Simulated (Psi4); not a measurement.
**A workflow on SnHCl3O (SMILES [OH][Sn]([Cl])([Cl])[Cl])**

We compute a geometry optimisation (singlet SnHCl3O, B3LYP/def2-SVPD), then the energy (doublet SnHCl3O+, UB3LYP/def2-SVPD), then a geometry optimisation (doublet SnHCl3O+, UB3LYP/def2-SVPD), then a geometry optimisation (doublet SnHCl3O+, UB3LYP/def2-SVPD), then a structure relaxation (doublet SnHCl3O+, UB3LYP/def2-SVPD) of Cl3HOSn. 

The calculation is run with Psi4 1.11.

## 1. The structure to begin with

The species is SnHCl3O (6 atoms), meant as a singlet with charge 0. As SMILES, `[OH][Sn]([Cl])([Cl])[Cl]`. Geometry: relaxed at PBE0-D4/def2-TZVP. The run starts from this shape.

Bond lengths: O1–Sn2 1.932 Å, Sn2–Cl3 2.281 Å, Sn2–Cl4 2.296 Å, Sn2–Cl5 2.296 Å, O1–H6 0.962 Å. Angles: O1–Sn2–Cl3 106.3°, O1–Sn2–Cl4 110.7°, O1–Sn2–Cl5 110.6°, Cl3–Sn2–Cl4 110.5°, Cl3–Sn2–Cl5 110.6°, Cl4–Sn2–Cl5 108.2°, Sn2–O1–H6 113.2°.

## 2. A structure relaxation at B3LYP/def2-SVPD (density fitting, core potential) (run 1)

Input file calc.in:

```
memory 1.6 GB

molecule mol {
  0 1
  O
  Sn 1 R2
  Cl 2 R3 1 A3
  Cl 2 R4 1 A4 3 D4
  Cl 2 R5 1 A5 3 D5
  H 1 R6 2 A6 3 D6

  R2 = 1.931727
  R3 = 2.280796
  A3 = 106.30677
  R4 = 2.295615
  A4 = 110.66232
  D4 = 120.0071
  R5 = 2.295803
  A5 = 110.58422
  D5 = -120.10414
  R6 = 0.962187
  A6 = 113.187
  D6 = 178.51219
  units angstrom
  symmetry c1
}

set {
  basis     def2-SVPD
  reference rks
}

opt("b3lyp")
```

On the command line:

```sh
$ psi4 -i calc.in -o calc.out -n 1
```

calc.out:

```text
[...]
    !!!  WARNING: ECP capability is in beta. Please check occupations closely.  !!!
[...]
  Running in c1 symmetry.
[...]
  Nuclear repulsion =  508.647764339804212
[...]
  Multiplicity = 1
[...]
  Nalpha       = 41
  Nbeta        = 41
[...]
    Number of basis functions: 144
[...]
   @DF-RKS iter   1: -1670.04276550994268   -6.69516e-01   6.88140e-03 ADIIS/DIIS
[...]
    !!!  WARNING: ECP capability is in beta. Please check occupations closely.  !!!
[...]
   @DF-RKS iter   7: -1670.51275170366443   -3.63798e-12   5.30443e-09 DIIS
[...]
  @DF-RKS Final Energy: -1670.51275170366443
   => Energetics <=
    Nuclear Repulsion Energy =            496.0302603405833679
    One-Electron Energy =               -3374.2637002984852188
    Two-Electron Energy =                1297.9510657081784757
    DFT Exchange-Correlation Energy =     -90.2303774539412444
    Empirical Dispersion Energy =           0.0000000000000000
    VV10 Nonlocal Energy =                  0.0000000000000000
    Total Energy =                      -1670.5127517036644349
[...]
 Multipole Moments:
 ------------------------------------------------------------------------------------
     Multipole            Electronic (a.u.)      Nuclear  (a.u.)        Total (a.u.)
 ------------------------------------------------------------------------------------
 L = 1.  Multiply by 2.5417464519 to convert [e a0] to [Debye]
 Dipole X            :          0.0535194           -0.0649762           -0.0114568
 Dipole Y            :         -0.0091891            0.4615328            0.4523437
 Dipole Z            :        -10.0434735            9.7438497           -0.2996238
 Magnitude           :                                                    0.5426975
[...]
  -Total Gradient:
     Atom            X                  Y                   Z
    ------   -----------------  -----------------  -----------------
       1       -0.000028881995     0.000000772406     0.000003006582
       2       -0.000020222857    -0.000068463232     0.000112507380
       3        0.000032759934    -0.000025225809     0.000037500686
       4        0.000020488673     0.000037885139    -0.000029053984
       5        0.000007301062    -0.000070814405     0.000111998808
       6       -0.000015955814     0.000020313708     0.000052705271
[...]
```

The script printed:

```text
Optimizer: Optimization complete!
```

It took 41 s on 1 thread of Intel Xeon 6975P-C (Granite Rapids), shared host; peak memory 0.92 GiB.

Steps, from the record of the run:

```csv
step,energy from the first frame kept (eV),largest force (eV/Å)
0,0.0000,1.0091
1,-0.1060,0.3379
2,-0.1102,0.0340
3,-0.1103,0.0111
4,-0.1103,0.0069
```

After the run. Bond lengths: O1–Sn2 1.978 Å, Sn2–Cl3 2.340 Å, Sn2–Cl4 2.355 Å, Sn2–Cl5 2.355 Å, O1–H6 0.968 Å. Angles: O1–Sn2–Cl3 105.5°, O1–Sn2–Cl4 111.0°, O1–Sn2–Cl5 110.6°, Cl3–Sn2–Cl4 110.6°, Cl3–Sn2–Cl5 110.8°, Cl4–Sn2–Cl5 108.4°, Sn2–O1–H6 113.7°.

## 3. The doublet cation: the energy at UB3LYP/def2-SVPD (density fitting, core potential) (run 2)

Input file job.inp:

```
memory 1600 mb

molecule {
  1 2
  O
  Sn 1 R2
  Cl 2 R3 1 A3
  Cl 2 R4 1 A4 3 D4
  Cl 2 R5 1 A5 3 D5
  H 1 R6 2 A6 3 D6

  R2 = 1.977723
  R3 = 2.34014
  A3 = 105.49182
  R4 = 2.35512
  A4 = 110.97907
  D4 = 119.77457
  R5 = 2.354915
  A5 = 110.5928
  D5 = -119.84942
  R6 = 0.967737
  A6 = 113.66167
  D6 = 178.28586
  units angstrom
  symmetry c1
}

set {
  basis     def2-SVPD
  reference uks
}

e_tot, wfn = energy("b3lyp", return_wfn=True)
print_variables()
```

On the command line:

```sh
$ psi4 -n 1 job.inp job.out
```

job.out:

```text
[...]
    !!!  WARNING: ECP capability is in beta. Please check occupations closely.  !!!
[...]
  Running in c1 symmetry.
[...]
  Nuclear repulsion =  496.030296530093779
[...]
  Multiplicity = 2
[...]
  Nalpha       = 41
  Nbeta        = 40
[...]
    Number of basis functions: 144
[...]
   @DF-UKS iter   1: -1669.68371146055438   -3.72706e-01   6.41553e-03 DIIS/ADIIS
[...]
   @DF-UKS iter  19: -1670.09198745635581   -4.75973e-07   9.03469e-07 DIIS
[...]
   @S^2 Observed:                7.545506541E-01
[...]
    Orbital Energies [Eh]
    ---------------------
    Alpha Occupied:
       1A   -101.766147     2A   -101.766064     3A   -101.751023
       4A    -19.400269     5A     -9.714755     6A     -9.714683
       7A     -9.699859     8A     -7.481476     9A     -7.481396
      10A     -7.479510    11A     -7.479431    12A     -7.472787
      13A     -7.472726    14A     -7.466771    15A     -7.463565
      16A     -7.458176    17A     -5.403902    18A     -3.745949
      19A     -3.745854    20A     -3.743570    21A     -1.339054
      22A     -1.331774    23A     -1.331534    24A     -1.325243
      25A     -1.324906    26A     -1.201339    27A     -1.063274
      28A     -1.047700    29A     -1.036762    30A     -0.765480
      31A     -0.691423    32A     -0.626386    33A     -0.615485
      34A     -0.596194    35A     -0.575542    36A     -0.572191
[...]
  @DF-UKS Final Energy: -1670.09198745635581
   => Energetics <=
    Nuclear Repulsion Energy =            496.0302965300937785
    One-Electron Energy =               -3357.3206746815085353
    Two-Electron Energy =                1281.1418885751425023
    DFT Exchange-Correlation Energy =     -89.9434978800836973
    Empirical Dispersion Energy =           0.0000000000000000
    VV10 Nonlocal Energy =                  0.0000000000000000
    Total Energy =                      -1670.0919874563558096
[...]
 Multipole Moments:
 ------------------------------------------------------------------------------------
     Multipole            Electronic (a.u.)      Nuclear  (a.u.)        Total (a.u.)
 ------------------------------------------------------------------------------------
 L = 1.  Multiply by 2.5417464519 to convert [e a0] to [Debye]
 Dipole X            :          0.0521165           -0.0649720           -0.0128554
 Dipole Y            :          0.2189547            0.4615638            0.6805185
 Dipole Z            :         -9.9236283            9.7438527           -0.1797757
 Magnitude           :                                                    0.7039815
[...]
```

It took 15 s on 1 thread of Intel Xeon 6975P-C (Granite Rapids), shared host; peak memory 0.76 GiB.

## 4. The doublet cation: a geometry optimisation at UB3LYP/def2-SVPD (density fitting) (run 3)

Input file job.inp:

```
memory 1600 MB

molecule {
  1 2
  O
  Sn 1 1.977723
  Cl 2 2.34014 1 105.49182
  Cl 2 2.35512 1 110.97907 3 119.77457
  Cl 2 2.354915 1 110.5928 3 -119.84942
  H 1 0.967737 2 113.66167 3 178.28586
  units angstrom
  symmetry c1
}

set {
  basis def2-SVPD
  reference uks
  geom_maxiter 50
}

e_tot = opt("b3lyp")
```

On the command line:

```sh
$ psi4 -i job.inp -o job.out -n 1
```

job.out:

```text
Psi4 1.11 release

gradient() will perform analytic gradient computation.

   => Loading Basis Set <=

    Name: DEF2-SVPD
    Role: ORBITAL
    Keyword: BASIS

    !!!  WARNING: ECP capability is in beta. Please check occupations closely.  !!!

         ---------------------------------------------------------
                                   SCF
                              UKS Reference
                        1 Threads,   1525 MiB Core
         ---------------------------------------------------------

  ==> Geometry <==

    Molecular point group: c1
    Full point group: C1

    Geometry (in Angstrom), charge = 1, multiplicity = 2:

[... 167 lines left out ...]
   @DF-UKS iter  12: -1670.09189923852750   -3.53290e-04   4.17512e-05 DIIS
[... 14 lines left out ...]
   @DF-UKS iter  27: -1670.09198785600461   -3.14662e-09   8.38497e-08 DIIS
[... 69 lines left out ...]
    Nuclear Repulsion Energy =            496.0302965300937785
[... 72 lines left out ...]
    Total Energy =                      -1670.0847046661324384
[... 238 lines left out ...]
   @DF-UKS iter   4: -1670.08998174715725   -1.91639e-03   2.34669e-04 ADIIS/DIIS
[... 15 lines left out ...]
   @DF-UKS iter 100: -1670.09144665801887   -3.94110e-06   7.77055e-06 DIIS
[... 1 line left out ...]
PsiException: Could not converge SCF iterations in 100 iterations.

  Failed to converge.

psi4.driver.p4util.exceptions.SCFConvergenceError: Could not converge SCF iterations in 100 iterations.

Printing out the relevant lines from the Psithon --> Python processed input file:
    """)
    core.IO.set_default_namespace("")
    core.set_global_option("BASIS", "def2-SVPD")
    core.set_global_option("REFERENCE", "uks")
    core.set_global_option("GEOM_MAXITER", 50)
--> e_tot = opt("b3lyp")

!-------------------------------------------------------!
!                                                       !
!  Could not converge SCF iterations in 100 iterations. !
!                                                       !
!-------------------------------------------------------!

    Psi4 run time: 0:04:57.99

[set-up sections that repeat, and orbital energies of the middle runs, are left out above]
```

Wall time 5 min (1 thread of Intel Xeon 6975P-C (Granite Rapids), shared host); peak memory 0.92 GiB.

The run stopped without converging.

## 5. The doublet cation: a structure relaxation at UB3LYP/def2-SVPD (density fitting) (run 4)

Changes to job.inp since step 4:

```diff
@@ -18,2 +18,6 @@
   geom_maxiter 50
+  level_shift 0.3
+  level_shift_cutoff 1e-09
+  d_convergence 1e-06
+  maxiter 150
 }
```

On the command line:

```sh
$ psi4 -i job.inp -o job.out -n 1
```

job.out:

```text
Psi4 1.11 release

gradient() will perform analytic gradient computation.

   => Loading Basis Set <=

    Name: DEF2-SVPD
    Role: ORBITAL
    Keyword: BASIS

    !!!  WARNING: ECP capability is in beta. Please check occupations closely.  !!!

         ---------------------------------------------------------
                                   SCF
                              UKS Reference
                        1 Threads,   1525 MiB Core
         ---------------------------------------------------------

  ==> Geometry <==

    Molecular point group: c1
    Full point group: C1

    Geometry (in Angstrom), charge = 1, multiplicity = 2:

[... 153 lines left out ...]
                           Total Energy        Delta E     RMS |[F,P]|
[... 4 lines left out ...]
   @DF-UKS iter   3: -1669.83744685673901   -7.12683e-01   4.30364e-03 ADIIS/DIIS/SHIFT
[... 3 lines left out ...]
   @DF-UKS iter   7: -1670.07293386340598   -3.18868e-03   1.57382e-04 ADIIS/DIIS/SHIFT
[... 4 lines left out ...]
   @DF-UKS iter 142: -1670.09220220892689   -1.56148e-07   1.90153e-06 DIIS/SHIFT
[... 3 lines left out ...]
   @DF-UKS iter 146: -1670.09220211735897    5.88445e-08   5.68221e-06 DIIS/SHIFT
[... 3 lines left out ...]
   @DF-UKS iter 150: -1670.09220261864607   -1.54726e-08   1.11037e-06 DIIS/SHIFT
[... 1 line left out ...]
PsiException: Could not converge SCF iterations in 150 iterations.

  Failed to converge.

psi4.driver.p4util.exceptions.SCFConvergenceError: Could not converge SCF iterations in 150 iterations.

Printing out the relevant lines from the Psithon --> Python processed input file:
    core.set_global_option("GEOM_MAXITER", 50)
    core.set_global_option("LEVEL_SHIFT", 0.3)
    core.set_global_option("LEVEL_SHIFT_CUTOFF", 1e-09)
    core.set_global_option("D_CONVERGENCE", 1e-06)
    core.set_global_option("MAXITER", 150)
--> e_tot = opt("b3lyp")

!-------------------------------------------------------!
!                                                       !
!  Could not converge SCF iterations in 150 iterations. !
!                                                       !
!-------------------------------------------------------!

    Psi4 run time: 0:01:33.40
```

It took 95 s on 1 thread of Intel Xeon 6975P-C (Granite Rapids), shared host; peak memory 0.77 GiB.

The run stopped without converging.

## 6. The doublet cation: a structure relaxation at UB3LYP/def2-SVPD (density fitting) (run 5)

Changes to job.inp since step 5:

```diff
@@ -18,6 +18,6 @@
   geom_maxiter 50
-  level_shift 0.3
-  level_shift_cutoff 1e-09
   d_convergence 1e-06
-  maxiter 150
+  maxiter 100
+  soscf true
+  soscf_start_convergence 0.001
 }
```

On the command line:

```sh
$ psi4 -i job.inp -o job.out -n 1
```

job.out:

```text
Psi4 1.11 release

gradient() will perform analytic gradient computation.

   => Loading Basis Set <=

    Name: DEF2-SVPD
    Role: ORBITAL
    Keyword: BASIS

    !!!  WARNING: ECP capability is in beta. Please check occupations closely.  !!!

         ---------------------------------------------------------
                                   SCF
                              UKS Reference
                        1 Threads,   1525 MiB Core
         ---------------------------------------------------------

  ==> Geometry <==

    Molecular point group: c1
    Full point group: C1

    Geometry (in Angstrom), charge = 1, multiplicity = 2:

[... 153 lines left out ...]
                           Total Energy        Delta E     RMS |[F,P]|
[... 11 lines left out ...]
   @DF-UKS iter  10: -1670.09179586626192   -3.07013e-04   7.61109e-05 SOKS, nmicro=5
[... 10 lines left out ...]
   @DF-UKS iter  21: -1670.09198781426221   -1.64825e-08   3.58942e-07 SOKS, nmicro=5
[... 65 lines left out ...]
    Nuclear Repulsion Energy =            496.0302965300937785
[... 46 lines left out ...]
   @Spin Contamination Metric:   4.515416186E-03
[... 57 lines left out ...]
    Empirical Dispersion Energy =           0.0000000000000000
[... 203 lines left out ...]
    Weights Tolerance      =       1.00E-15
[... 34 lines left out ...]
  ==> Iterations <==

                           Total Energy        Delta E     RMS |[F,P]|

   @DF-UKS iter   0: -1669.98670337963563   -1.66999e+03   2.70009e-03
   @DF-UKS iter   1: -1670.06235495983719   -7.56516e-02   4.20924e-04 ADIIS/DIIS
   @DF-UKS iter   2: -1670.05093520944570    1.14198e-02   1.15902e-03 ADIIS/DIIS
   @DF-UKS iter   3: -1670.06329567635566   -1.23605e-02   2.33201e-04 ADIIS/DIIS
   @DF-UKS iter   4: -1670.06385944665726   -5.63770e-04   5.66714e-05 SOKS, nmicro=5
   @DF-UKS iter   5: -1670.06390238343511   -4.29368e-05   7.79273e-06 SOKS, nmicro=5
   @DF-UKS iter   6: -1670.06390441586132   -2.03243e-06   4.14770e-06 SOKS, nmicro=5
   @DF-UKS iter   7: -1670.06390478024719   -3.64386e-07   1.32291e-06 SOKS, nmicro=5
   @DF-UKS iter   8: -1670.06390485773341   -7.74862e-08   1.03483e-06 SOKS, nmicro=5

[set-up sections that repeat, and orbital energies of the middle runs, are left out above]
```

Wall time 12 min (1 thread of Intel Xeon 6975P-C (Granite Rapids), shared host).

The run was cut off at its time limit.

## 7. Summary of results

| quantity | value |
| --- | --- |
| run 1, B3LYP/def2-SVPD: total energy at the end | -1670.51275 Eh |
| run 1, B3LYP/def2-SVPD: dipole moment | 1.38 D |
| run 1, B3LYP/def2-SVPD: HOMO energy | -9.40 eV |
| run 1, B3LYP/def2-SVPD: LUMO energy | -3.93 eV |
| run 1, B3LYP/def2-SVPD: HOMO–LUMO gap | 5.47 eV |
| doublet cation, run 2: total energy | -1670.09199 Eh |
| doublet cation, run 2: HOMO energy (highest over α and β) | -14.33 eV |
| doublet cation, run 2: LUMO energy (lowest over α and β) | -13.49 eV |
| doublet cation, run 2: ⟨S²⟩ | 0.755 |
| doublet cation, run 3 | no result (not converged) |
| doublet cation, run 4 | no result (not converged) |
| doublet cation, run 5 | no result (timeout) |

**Reading.** The optimisation (run 1, B3LYP/def2-SVPD) took 5 steps and changed the energy by -0.110 eV. 3 of the 5 runs did not end normally.
